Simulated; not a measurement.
# Rb3Cu: a trial structure relaxed, part 2 of 4

Where does Rb3Cu go from the start given, A15 type (Pm-3n, No. 223)?

DFT PBE, scalar-relativistic, plane waves, PAW. Earlier steps stand in the parts before.

### 3 Rough relaxation on the coarse mesh (candidate A)

Contents of input.yaml:

```yaml
crystal:
  lattice:
    - [6.5552832671, 0.0, 0.0]
    - [0.0, 6.5552832671, 0.0]
    - [0.0, 0.0, 6.5552832671]
  atoms:
    - { symbol: Rb, position: [0.0, 0.5, 0.25] }
    - { symbol: Rb, position: [0.0, 0.5, 0.75] }
    - { symbol: Rb, position: [0.25, 0.0, 0.5] }
    - { symbol: Rb, position: [0.75, 0.0, 0.5] }
    - { symbol: Rb, position: [0.5, 0.75, 0.0] }
    - { symbol: Rb, position: [0.5, 0.25, 0.0] }
    - { symbol: Cu, position: [0.0, 0.0, 0.0] }
    - { symbol: Cu, position: [0.5, 0.5, 0.5] }
basis:
  ecutwfc: 420
kpoints:
  mp_grid: { grid: [4, 4, 4] }
hamiltonian:
  xc: pbe
scf:
  occupations: { method: gaussian, width: 0.1 }
  lower_state_search: "off"
output:
  forces: true
  stress: true
  eigenvalues: true
relax:
  adjacent_minimum: "off"
  f_tol: 0.04
  max_steps: 70
  cell: { stress_tol: 0.4 }
```

On the command line:

```sh
$ dft run input.yaml --threads 1 --pin off --max-ram 2560MiB --backend cpu --events-out ev --progress --plain --runs-dir out
```

Output:

```text
Warning: RAYON_NUM_THREADS=1 ignored (pool sized by the plan → 1); use --threads N
Engine: dft, x86_64-unknown-linux-gnu
Pseudopotentials: kind: paw
Pseudopotential: Rb, paw, valence charge 9, recommended cutoff 420 eV (normal), Rb.paw
Pseudopotential: Cu, paw, valence charge 19, recommended cutoff 420 eV (normal), Cu.paw
Functional definition: PBE
  parameter kappa = 0.804
  parameter beta = 0.06672455060314922
  exchange = pbe_x(kappa = kappa, mu = beta*pi^2/3)
  correlation = pbe_c(beta = beta)
Crystal: 8 atoms, lattice volume = 281.692 Å³
Basis set: ecut = 420 eV, 5449 PW (Γ), exchange–correlation on 90×90×90 points (8 copies of the dense FFT grid, shifted against one another)
Bands: 56, of which v1, the nominal top of the filled ones, is band 46 counted from 1 (45 counted from 0)
Symmetry: 48 space group operations
Space group: Pm-3n (ITA 223), of the structure as read, at distance tolerance 6.6e-5 Å
k-points: 10 of 64
Non-local potential: Rb, projectors of the file, l = 0: 3, l = 1: 2, l = 2: 2
Non-local potential: Cu, projectors of the file, l = 0: 3, l = 1: 2, l = 2: 3, l = 3: 1
PAW form: soft (Blöchl's): semilocal exchange-correlation on the pseudo side does not see the compensation charge
PAW one-centre angular grid: Rb, 110 points (default); XC on 64 Gauss nodes
PAW one-centre angular grid: Cu, 590 points (default); XC on 64 Gauss nodes
Initial density: superposition of atomic densities (neutral atoms: chi_scale 0, normalization atom), corrected by the library's trained network
Initial wavefunctions: pseudopotential atomic-orbital guess
Functional: x = pbe(κ = 0.804, μ = 0.2195149727645171), c = pbe(β = 0.06672455060314922)
SCF iter   1: F=—  HF=-32849.747051 eV  |F-HF|=—  |Δ(HF+E_count)|=         —  Δρ=2.02e-3  dr2=1.36e-2  ethr=1.77e-3  ⟨swp⟩=10.8  Hψ=2606  notcnv=0
preconditioner: auto → Resta (q_TF=auto, 2.264 Å⁻¹)  ε∞=4.3  [insulator: Δε(μ)=0.139 eV  Ē_g=9.742 eV  σ=0.100 eV  W_gap=0.57  n_scr=56 (ndim 8)  ℏωp=17.7 eV  f_vac=0.000  D(μ)=2.48/eV (n_scr^D=6)  ε∞_Penn≈4.3]
SCF iter   2: F=—  HF=-32849.750048 eV  |F-HF|=—  |Δ(HF+E_count)|=   3.00e-3  Δρ=9.04e-4  dr2=5.27e-3  ethr=1.48e-5  ⟨swp⟩=2.1  Hψ=958  notcnv=0
SCF iter   3: F=—  HF=-32849.751563 eV  |F-HF|=—  |Δ(HF+E_count)|=   1.52e-3  Δρ=2.81e-3  dr2=1.35e-2  ethr=5.73e-6  ⟨swp⟩=2.0  Hψ=992  notcnv=0  recentre
SCF iter   4: F=—  HF=-32849.749042 eV  |F-HF|=—  |Δ(HF+E_count)|=   2.52e-3  Δρ=2.20e-4  dr2=3.48e-4  ethr=5.73e-6  ⟨swp⟩=2.0  Hψ=975  notcnv=0
SCF iter   5: F=—  HF=-32849.748999 eV  |F-HF|=—  |Δ(HF+E_count)|=   4.30e-5  Δρ=1.30e-4  dr2=3.32e-5  ethr=3.79e-7  ⟨swp⟩=2.0  Hψ=657  notcnv=0
SCF iter   6: F=—  HF=-32849.748899 eV  |F-HF|=—  |Δ(HF+E_count)|=   9.92e-5  Δρ=2.06e-5  dr2=9.63e-7  ethr=3.60e-8  ⟨swp⟩=3.0  Hψ=998  notcnv=0
SCF iter   7: F=—  HF=-32849.748900 eV  |F-HF|=—  |Δ(HF+E_count)|=   3.63e-7  Δρ=8.54e-6  dr2=2.15e-7  ethr=1.05e-9  ⟨swp⟩=2.0  Hψ=672  notcnv=0
SCF iter   8: F=-32849.748900 eV  HF=-32849.748900 eV  |F-HF|=7.49e-8  |Δ(HF+E_count)|=   4.38e-8  Δρ=5.96e-6  dr2=8.43e-8  ethr=1.09e-10  ⟨swp⟩=9.6  Hψ=2312  notcnv=0
SCF 1 converged in 8 iterations: F = -32849.748900 eV  dr2 = 8.43e-8
relax step   1: F+E_penalty+E_count = -32849.74889972 eV  Δ(F+E_penalty+E_count) = +0.000e0 eV  max|allowed force component| = 8.551e-17 eV/Å  Δτ_max = 0.0000 Å  P = +5.027 GPa  Ω = 281.692 Å³  (8 SCF iters, dr2 threshold 1.00e-7 eV, accepted)
Crystal: 8 atoms, lattice volume = 325.314 Å³
Basis set: ecut = 420 eV, 6403 PW (Γ), exchange–correlation on 90×90×90 points (8 copies of the dense FFT grid, shifted against one another)
Initial density: handed on by an earlier stage of this run
Initial wavefunctions: those handed on with the density
iter 1 solved again at ethr=1.91e-3 eV; its pass at ethr=3.10e-3 eV (dr2=1.76e0 eV) is discarded
SCF iter   1: F=—  HF=-32851.092513 eV  |F-HF|=—  |Δ(HF+E_count)|=         —  Δρ=2.42e-2  dr2=1.77e0  ethr=1.91e-3  ⟨swp⟩=1.0  Hψ=3036  notcnv=0
preconditioner: auto → Resta (q_TF=auto, 2.210 Å⁻¹)  ε∞=3.8  [insulator: Δε(μ)=0.164 eV  Ē_g=9.906 eV  σ=0.100 eV  W_gap=0.70  n_scr=56 (ndim 8)  ℏωp=16.5 eV  f_vac=0.000  D(μ)=1.79/eV (n_scr^D=6)  ε∞_Penn≈3.8]
SCF iter   2: F=—  HF=-32851.183512 eV  |F-HF|=—  |Δ(HF+E_count)|=   9.10e-2  Δρ=3.49e-2  dr2=2.35e0  ethr=1.91e-3  ⟨swp⟩=3.2  Hψ=1335  notcnv=0
SCF iter   3: F=—  HF=-32850.776631 eV  |F-HF|=—  |Δ(HF+E_count)|=   4.07e-1  Δρ=6.06e-3  dr2=3.73e-2  ethr=1.91e-3  ⟨swp⟩=2.0  Hψ=843  notcnv=0  defer=12
SCF iter   4: F=—  HF=-32850.846592 eV  |F-HF|=—  |Δ(HF+E_count)|=   7.00e-2  Δρ=1.73e-2  dr2=7.93e-1  ethr=4.05e-5  ⟨swp⟩=3.0  Hψ=916  notcnv=0  defer=14
SCF iter   5: F=—  HF=-32850.751807 eV  |F-HF|=—  |Δ(HF+E_count)|=   9.48e-2  Δρ=3.42e-3  dr2=2.85e-2  ethr=4.05e-5  ⟨swp⟩=2.6  Hψ=1129  notcnv=0  defer=13
SCF iter   6: F=—  HF=-32850.749504 eV  |F-HF|=—  |Δ(HF+E_count)|=   2.30e-3  Δρ=9.35e-4  dr2=2.39e-3  ethr=3.10e-5  ⟨swp⟩=1.9  Hψ=670  notcnv=0  defer=15
SCF iter   7: F=—  HF=-32850.749189 eV  |F-HF|=—  |Δ(HF+E_count)|=   3.14e-4  Δρ=7.80e-5  dr2=1.51e-5  ethr=2.59e-6  ⟨swp⟩=2.0  Hψ=675  notcnv=0  defer=15
SCF iter   8: F=—  HF=-32850.749074 eV  |F-HF|=—  |Δ(HF+E_count)|=   1.15e-4  Δρ=5.36e-5  dr2=7.34e-6  ethr=1.64e-8  ⟨swp⟩=2.6  Hψ=1060  notcnv=0  defer=15
SCF iter   9: F=-32850.749073 eV  HF=-32850.749073 eV  |F-HF|=2.91e-7  |Δ(HF+E_count)|=   9.56e-7  Δρ=1.06e-5  dr2=2.82e-7  ethr=8.70e-10  ⟨swp⟩=8.8  Hψ=2766  notcnv=0
SCF 2 converged in 9 iterations: F = -32850.749073 eV  dr2 = 2.82e-7
relax step   2: F+E_penalty+E_count = -32850.74907265 eV  Δ(F+E_penalty+E_count) = -1.000e0 eV  max|allowed force component| = 1.467e-16 eV/Å  Δτ_max = 0.0000 Å  P = +2.556 GPa  Ω = 325.314 Å³  energy of the carried Pulay correction = -2.201e-3 eV  (9 SCF iters, dr2 threshold 8.00e-7 eV, accepted)
Crystal: 8 atoms, lattice volume = 373.219 Å³
Basis set: ecut = 420 eV, 7153 PW (Γ), exchange–correlation on 90×90×90 points (8 copies of the dense FFT grid, shifted against one another)
iter 1 solved again at ethr=1.69e-3 eV; its pass at ethr=3.10e-3 eV (dr2=1.55e0 eV) is discarded
SCF iter   1: F=—  HF=-32851.547097 eV  |F-HF|=—  |Δ(HF+E_count)|=         —  Δρ=2.08e-2  dr2=1.56e0  ethr=1.69e-3  ⟨swp⟩=1.0  Hψ=3013  notcnv=0
preconditioner: auto → Resta (q_TF=auto, 2.160 Å⁻¹)  ε∞=3.5  [insulator: Δε(μ)=0.156 eV  Ē_g=9.755 eV  σ=0.100 eV  W_gap=0.59  n_scr=80 (ndim 8)  ℏωp=15.4 eV  f_vac=0.000  D(μ)=1.49/eV (n_scr^D=0)  ε∞_Penn≈3.5]
SCF iter   2: F=—  HF=-32851.608112 eV  |F-HF|=—  |Δ(HF+E_count)|=   6.10e-2  Δρ=2.99e-2  dr2=1.98e0  ethr=1.69e-3  ⟨swp⟩=3.1  Hψ=1279  notcnv=0
SCF iter   3: F=—  HF=-32851.267263 eV  |F-HF|=—  |Δ(HF+E_count)|=   3.41e-1  Δρ=4.46e-3  dr2=2.37e-2  ethr=1.69e-3  ⟨swp⟩=2.0  Hψ=840  notcnv=0  defer=15
SCF iter   4: F=—  HF=-32851.346009 eV  |F-HF|=—  |Δ(HF+E_count)|=   7.87e-2  Δρ=1.59e-2  dr2=8.20e-1  ethr=2.57e-5  ⟨swp⟩=3.0  Hψ=1256  notcnv=0  defer=19
SCF iter   5: F=—  HF=-32851.242838 eV  |F-HF|=—  |Δ(HF+E_count)|=   1.03e-1  Δρ=6.76e-4  dr2=6.74e-4  ethr=2.57e-5  ⟨swp⟩=3.0  Hψ=1295  notcnv=0  defer=22
SCF iter   6: F=—  HF=-32851.244972 eV  |F-HF|=—  |Δ(HF+E_count)|=   2.13e-3  Δρ=1.74e-3  dr2=1.00e-2  ethr=7.33e-7  ⟨swp⟩=2.3  Hψ=1017  notcnv=0  defer=19
SCF iter   7: F=—  HF=-32851.243443 eV  |F-HF|=—  |Δ(HF+E_count)|=   1.53e-3  Δρ=1.58e-4  dr2=9.38e-5  ethr=7.33e-7  ⟨swp⟩=2.3  Hψ=986  notcnv=0  defer=19
SCF iter   8: F=—  HF=-32851.243429 eV  |F-HF|=—  |Δ(HF+E_count)|=   1.38e-5  Δρ=3.15e-5  dr2=3.82e-6  ethr=1.02e-7  ⟨swp⟩=2.0  Hψ=667  notcnv=0  defer=19
SCF iter   9: F=-32851.243429 eV  HF=-32851.243429 eV  |F-HF|=2.56e-7  |Δ(HF+E_count)|=   3.90e-7  Δρ=8.30e-6  dr2=2.84e-7  ethr=8.70e-10  ⟨swp⟩=10.6  Hψ=2779  notcnv=0
SCF 3 converged in 9 iterations: F = -32851.243429 eV  dr2 = 2.84e-7
relax step   3: F+E_penalty+E_count = -32851.24342880 eV  Δ(F+E_penalty+E_count) = -4.944e-1 eV  max|allowed force component| = 2.218e-16 eV/Å  Δτ_max = 0.0000 Å  P = +0.871 GPa  Ω = 373.219 Å³  energy of the carried Pulay correction = -4.284e-3 eV  (9 SCF iters, dr2 threshold 8.00e-7 eV, accepted)
[... 14 lines left out ...]
relax step   4: F+E_penalty+E_count = -32851.32400712 eV  Δ(F+E_penalty+E_count) = -8.058e-2 eV  max|allowed force component| = 1.138e-16 eV/Å  Δτ_max = 0.0000 Å  P = -0.009 GPa  Ω = 403.871 Å³  energy of the carried Pulay correction = -5.466e-3 eV  (8 SCF iters, dr2 threshold 8.00e-7 eV, accepted)
[... 14 lines left out ...]
relax step   5: F+E_penalty+E_count = -32851.41061669 eV  Δ(F+E_penalty+E_count) = -8.661e-2 eV  max|allowed force component| = 7.398e-17 eV/Å  Δτ_max = 0.0000 Å  P = +0.459 GPa  Ω = 403.871 Å³  stress off target by 4.59e-1 GPa  SCF on the basis re-selected at this cell (its energy is not comparable with the rows above)  (9 SCF iters)
[... 13 lines left out ...]
relax step   6: F+E_penalty+E_count = -32851.44598079 eV  Δ(F+E_penalty+E_count) = -3.536e-2 eV  max|allowed force component| = 7.514e-17 eV/Å  Δτ_max = 0.0000 Å  P = +0.210 GPa  Ω = 421.410 Å³  energy of the carried Pulay correction = -7.925e-4 eV  (7 SCF iters, dr2 threshold 5.26e-7 eV, accepted)
Basis set: ecut = 420 eV, 8217 PW (Γ), exchange–correlation on 108×108×108 points (8 copies of the dense FFT grid, shifted against one another)
iter 1 solved again at ethr=1.31e-7 eV; its pass at ethr=3.10e-3 eV (dr2=1.20e-4 eV) is discarded
SCF iter   1: F=—  HF=-32851.437517 eV  |F-HF|=—  |Δ(HF+E_count)|=         —  Δρ=2.51e-4  dr2=9.38e-6  ethr=1.31e-7  ⟨swp⟩=4.1  Hψ=4248  notcnv=0
preconditioner: auto → Resta (q_TF=auto, 2.117 Å⁻¹)  ε∞=3.4  [insulator: Δε(μ)=0.233 eV  Ē_g=9.353 eV  σ=0.100 eV  W_gap=0.54  n_scr=80 (ndim 8)  ℏωp=14.5 eV  f_vac=0.000  D(μ)=2.10/eV (n_scr^D=6)  ε∞_Penn≈3.4]
SCF iter   2: F=—  HF=-32851.444098 eV  |F-HF|=—  |Δ(HF+E_count)|=   6.58e-3  Δρ=1.29e-4  dr2=2.92e-6  ethr=1.02e-8  ⟨swp⟩=2.1  Hψ=859  notcnv=0
SCF iter   3: F=—  HF=-32851.446129 eV  |F-HF|=—  |Δ(HF+E_count)|=   2.03e-3  Δρ=6.97e-5  dr2=5.43e-6  ethr=3.17e-9  ⟨swp⟩=2.0  Hψ=1022  notcnv=0
SCF iter   4: F=—  HF=-32851.446453 eV  |F-HF|=—  |Δ(HF+E_count)|=   3.23e-4  Δρ=2.21e-5  dr2=2.25e-7  ethr=3.17e-9  ⟨swp⟩=2.0  Hψ=1002  notcnv=0
SCF iter   5: F=—  HF=-32851.446513 eV  |F-HF|=—  |Δ(HF+E_count)|=   6.00e-5  Δρ=1.18e-6  dr2=1.89e-8  ethr=2.45e-10  ⟨swp⟩=2.0  Hψ=699  notcnv=0
SCF iter   6: F=-32851.446513 eV  HF=-32851.446513 eV  |F-HF|=3.11e-9  |Δ(HF+E_count)|=   9.66e-9  Δρ=3.03e-7  dr2=6.10e-10  ethr=5.57e-12  ⟨swp⟩=8.0  Hψ=2380  notcnv=0
SCF 7 converged in 6 iterations: F = -32851.446513 eV  dr2 = 6.10e-10
relax step   7: F+E_penalty+E_count = -32851.44651260 eV  Δ(F+E_penalty+E_count) = -5.318e-4 eV  max|allowed force component| = 4.463e-17 eV/Å  Δτ_max = 0.0000 Å  P = +0.206 GPa  Ω = 421.410 Å³  stress off target by 2.06e-1 GPa  SCF on the basis re-selected at this cell (its energy is not comparable with the rows above)  (6 SCF iters)
basis re-selected at this cell: Δ(F+E_penalty+E_count) = -5.318e-4 eV, ΔP = -0.005 GPa vs the last step (what re-selecting the basis moved, of the pressure what is left beyond the Pulay correction that the steps carried, after the strain that the cell walked since its last selection, with what the two solves' SCF thresholds leave and, on support functions, any second-order correction that the steps lacked; it is no measure of the basis error at this ecutwfc). The dense FFT grid was sized anew with the basis: this SCF ran on 54×54×54 points, the steps before it on 50×50×50, so part of this shift can come from that change (see relax.cell in the input reference). This SCF's stress stands 2.06e-1 GPa from its target on what of the cell is left free (relax.cell.stress_tol is 4.00e-1 GPa) and its largest allowed force component is 4.46e-17 eV/Å (relax.f_tol is 4.00e-2 eV/Å): within both
SCF converged after 6 iterations
Free energy (F): -32851.446513 eV
Harris-Foulkes:  -32851.446513 eV  (|F-HF|=3.11e-9)
Internal energy: -32851.435990 eV  (E = F + TS)
E sigma→0 (E₀):  -32851.441251 eV
Entropy (-TS):   -0.010522 eV (-1.315 meV/atom)
Fermi energy:    3.975945 eV
--- Per-component energies (eV) ---
  E_band       = -1756.392579
  E_kinetic    = 1748.368633
  E_local      = -17169.407494  (includes V_loc(G=0)·N_el)
  E_nonlocal   = 1840.556825
  E_hartree    = 7010.756515
  E_xc         = -951.623884
  E_vxc        = -1037.639130  (∫ρ·V_xc dr)
  E_paw        = -19052.307186  (= ΣΔE_a)
  E_vpaw       = -1159.784770  (= ΣTr[D̂ρ^β])
  E_aug_tail   = 0.000566  (compensation charges beyond the density's cutoff)
  E_ewald      = -6277.779965
  E_smearing   = -0.010522  (= −TS)
  E_closure    = 0.000000  (closes the sum)
  Σ components = -32851.446513   (vs F -32851.446513, Δ=0.00e0)
--- Forces (eV/Å), atoms counted from 1 ---
  atom   1  Rb     0.00000000    -0.00000000     0.00000000
  atom   2  Rb    -0.00000000     0.00000000    -0.00000000
  atom   3  Rb     0.00000000    -0.00000000     0.00000000
  atom   4  Rb    -0.00000000     0.00000000    -0.00000000
  atom   5  Rb    -0.00000000     0.00000000    -0.00000000
  atom   6  Rb     0.00000000     0.00000000     0.00000000
  atom   7  Cu     0.00000000     0.00000000    -0.00000000
  atom   8  Cu     0.00000000    -0.00000000     0.00000000
  max |Σ_I F_I| component: 5.46e-17 eV/Å
--- Stress (GPa, compression-positive) ---
        0.205630       0.000000      -0.000000
        0.000000       0.205630      -0.000000
       -0.000000      -0.000000       0.205630
  P = ⅓ Tr σ = 0.2056 GPa (2.056 kbar)
--- Band table (eV; the first three rows and the last of 10) ---
  k-point 0: bands = ["-107.3717", "-107.3717", "-64.7730", "-64.7730", "-64.7730", "-64.7730", "-64.7730", "-64.7730", "-24.8503", "-24.8359", "-24.8359", "-24.7850", "-24.7850", "-24.7850", "-9.3690", "-9.3690", "-9.3020", "-9.0048", "-9.0048", "-9.0048", "-8.8543", "-8.8543", "-8.8543", "-8.8447", "-8.8447", "-8.8447", "-8.8086", "-8.8086", "-8.8086", "-8.6637", "-8.6637", "-8.6637", "1.0143", "2.1886", "2.3616", "2.3616", "2.3893", "2.3893", "2.3893", "2.3953", "2.3953", "2.4084", "2.4084", "2.4084", "4.4797", "4.4797", "4.4797", "4.7021", "4.7021", "5.0577", "5.2661", "5.2661", "5.2661", "5.5221", "5.5221", "5.5221"]
  k-point 1: bands = ["-107.3717", "-107.3717", "-64.7730", "-64.7730", "-64.7730", "-64.7730", "-64.7730", "-64.7730", "-24.8469", "-24.8375", "-24.8298", "-24.7931", "-24.7850", "-24.7850", "-9.3648", "-9.3436", "-9.2439", "-9.0022", "-9.0022", "-8.9789", "-8.8728", "-8.8728", "-8.8672", "-8.8476", "-8.8222", "-8.8222", "-8.8153", "-8.8151", "-8.8151", "-8.7707", "-8.6640", "-8.6640", "1.2046", "2.0851", "2.3647", "2.3710", "2.3871", "2.3871", "2.3917", "2.3926", "2.3945", "2.4030", "2.4030", "2.4051", "3.8266", "4.2022", "4.5561", "4.5561", "4.9935", "5.2250", "5.2250", "5.4210", "5.5443", "5.5443", "5.7407", "6.2219"]
  k-point 2: bands = ["-107.3717", "-107.3717", "-64.7730", "-64.7730", "-64.7730", "-64.7730", "-64.7730", "-64.7730", "-24.8415", "-24.8415", "-24.8122", "-24.8122", "-24.7850", "-24.7850", "-9.3531", "-9.3531", "-9.0191", "-9.0191", "-8.9999", "-8.9999", "-8.9204", "-8.9204", "-8.8782", "-8.8782", "-8.8315", "-8.8315", "-8.8265", "-8.8265", "-8.8074", "-8.8074", "-8.6644", "-8.6644", "1.6750", "1.6750", "2.3776", "2.3776", "2.3837", "2.3837", "2.3907", "2.3907", "2.3980", "2.3980", "2.3992", "2.3992", "3.6949", "3.6949", "4.6418", "4.6418", "5.1682", "5.1682", "5.4730", "5.4730", "5.5983", "5.5983", "6.3998", "6.3998"]
  k-point 9: bands = ["-107.3717", "-107.3717", "-64.7730", "-64.7730", "-64.7730", "-64.7730", "-64.7730", "-64.7730", "-24.8130", "-24.8130", "-24.8130", "-24.8130", "-24.8130", "-24.8130", "-9.0353", "-9.0353", "-9.0353", "-9.0353", "-9.0353", "-9.0353", "-8.9721", "-8.9721", "-8.8646", "-8.8646", "-8.8646", "-8.8646", "-8.8646", "-8.8646", "-8.8306", "-8.8306", "-8.8306", "-8.8306", "2.1286", "2.1286", "2.3760", "2.3760", "2.3760", "2.3760", "2.3760", "2.3760", "2.3913", "2.3913", "2.3913", "2.3913", "3.9682", "3.9682", "3.9682", "3.9682", "3.9682", "3.9682", "6.2911", "6.2911", "6.2911", "6.2911", "6.2911", "6.2911"]
--- Relaxed structure (5 steps of the walk, 5 accepted, 2 SCFs on fresh bases) ---
  F+E_penalty+E_count = -32851.44651260 eV   max|allowed force component| = 4.463e-17 eV/Å   (the final SCF, on the basis selected at the relaxed cell)
  cell:  # Å, volume = 421.4103 Å³
    - [7.497245420770631, -4.654330698935817e-34, 7.7037197775489426e-34]
    - [-9.790143883968447e-34, 7.497245420770631, 1.0271626370065257e-33]
    - [-1.0271626370065257e-33, 1.0271626370065257e-33, 7.497245420770631]
  atoms:
    - { symbol: Rb, position: [3.081819934037606e-34, 0.5, 0.25] }
    - { symbol: Rb, position: [1.992318547227886e-34, 0.5, 0.75] }
    - { symbol: Rb, position: [0.25, -9.362902542896025e-35, 0.5] }
    - { symbol: Rb, position: [0.75, -2.88882363851601e-34, 0.5] }
    - { symbol: Rb, position: [0.5, 0.75, 7.375557141043323e-35] }
    - { symbol: Rb, position: [0.5, 0.25, 3.4582487839746723e-35] }
    - { symbol: Cu, position: [-1.912748221224929e-34, -1.9645836980201248e-34, 3.458248783974671e-35] }
    - { symbol: Cu, position: [0.5, 0.5, 0.5] }
```

Run time: 26 s. Hardware: 1 thread of AMD EPYC 9B45 (Zen 5), shared host; peak memory 0.71 GiB.

Step by step:

```
step  energy from step 1 (eV/cell)  largest force component (eV/Å)  pressure (GPa)  volume (Å³)
   1                        0.0000                          0.0000            5.03       281.69
   2                       -1.0002                          0.0000            2.56       325.31
   3                       -1.4945                          0.0000            0.87       373.22
   4                       -1.5751                          0.0000           -0.01       403.87
   5                       -1.6617                          0.0000            0.46       403.87
   6                       -1.6971                          0.0000            0.21       421.41
   7                       -1.6976                          0.0000            0.21       421.41
```

Step 1 is the start. Steps 5, 7 each repeat the geometry before them on a plane-wave basis chosen anew, so the energy can jump there without any move.

|  | before | after | change |
| --- | --- | --- | --- |
| a (Å) | 6.555 | 7.497 | +14.4 % |
| b (Å) | 6.555 | 7.497 | +14.4 % |
| c (Å) | 6.555 | 7.497 | +14.4 % |
| volume (Å³/atom) | 35.21 | 52.68 | +49.6 % |
| shortest distance (Å) | 3.278 | 3.749 | +14.4 % |
| space group (0.01 Å) | Pm-3n | Pm-3n | same |

The run keeps the 48 symmetry operations of the start, so it could not have lowered the symmetry.

[end of part 2 of 4]
